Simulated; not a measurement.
# TiNCl: the cost of one run

Program: an electronic-structure code, driven from Python. Level of theory: DFT r2SCAN, plane waves, PAW. These are calculated values, not measurements.

## Step 1: Starting point

Symmetry: Pmmn, No. 59, orthorhombic system. Conventional cell: a = 3.258 Å, b = 3.937 Å, c = 7.803 Å, α = 90.00°, β = 90.00°, γ = 90.00°. Ti (site symmetry mm2) is surrounded by 4 N at 2.01 Å and 2 Cl at 2.42 Å. N (site symmetry mm2) is surrounded by 4 Ti at 2.01 Å. Around Cl (site symmetry mm2) lie 2 Ti at 2.42 Å.

No structure file is read: the coordinates are typed or built in the script.

## Step 2: The code

eos_tincl.py

```python
import dft as az
from ase.eos import EquationOfState
from ase.units import GPa
import numpy as np

vectors0 = np.array([
    [3.258, 0.0, 0.0],
    [0.0, 3.937, 0.0],
    [0.0, 0.0, 7.803],
])
sites = [
    ('Ti', [0.0, 0.5, 0.1]),
    ('Ti', [0.5, 0.0, 0.9]),
    ('N', [0.5, 0.5, 0.95]),
    ('N', [0.0, 0.0, 0.05]),
    ('Cl', [0.5, 0.5, 0.33]),
    ('Cl', [0.0, 0.0, 0.67]),
]


def on_lattice(cell):
    crystal = az.Crystal(lattice=az.Lattice.of(cell))
    for symbol, position in sites:
        crystal = crystal.atom(symbol, position)
    return crystal

volumes, energies, pressures = [], [], []
for scale in np.linspace(0.94, 1.06, 7):
    cell = vectors0 * scale ** (1 / 3)
    setup = (
        on_lattice(cell).calculation()
        .functional('r2scan')
        .basis(630)
        .occupations('fixed')
        .mixing('anderson', preconditioner='resta')
        .scf(max_iterations=80)
        .kpoints(7, 6, 3)
        .stress()
    )
    r = setup.run().report
    volumes.append(abs(np.linalg.det(cell)) / len(sites))
    energies.append(r['free_energy_ev'] / len(sites))
    pressures.append(np.trace(r['stress_gpa']) / 3)
    print(f'V = {volumes[-1]:8.4f} A^3/atom  F = {energies[-1]:.5f} eV/atom  P = {pressures[-1]:8.3f} GPa')

eos = EquationOfState(volumes, energies, eos='birchmurnaghan')
v0, e0, bulk = eos.fit()
print(f'V0 = {v0:.4f} A^3/atom, E0 = {e0:.5f} eV/atom, B = {bulk / GPa:.1f} GPa')
eos.plot('eos.png')
```

## Step 3: The calls as engine input

The engine receives this input (first run):

```yaml
crystal:
  lattice:
    - [3.1914915421952994, 0.0, 0.0]
    - [0.0, 3.8566305100131655, 0.0]
    - [0.0, 0.0, 7.643710406307527]
  atoms:
    - { symbol: Ti, position: [0.0, 0.5, 0.1] }
    - { symbol: Ti, position: [0.5, 0.0, 0.9] }
    - { symbol: "N", position: [0.5, 0.5, 0.95] }
    - { symbol: "N", position: [0.0, 0.0, 0.05] }
    - { symbol: Cl, position: [0.5, 0.5, 0.33] }
    - { symbol: Cl, position: [0.0, 0.0, 0.67] }
basis:
  ecutwfc: 630.0
kpoints:
  mp_grid:
    grid: [7, 6, 3]
hamiltonian:
  xc: r2scan
scf:
  max_iter: 80
  mixing:
    algorithm: anderson
    preconditioner: resta
  occupations:
    method: fixed
output:
  stress: true
```

## Step 4: Launch

Command:

```sh
$ python eos_tincl.py
```

Q: Estimate wall time and peak memory on 1 thread of Arm Neoverse V2, shared host.

About 2.3 min, with a peak of 0.87 GiB.
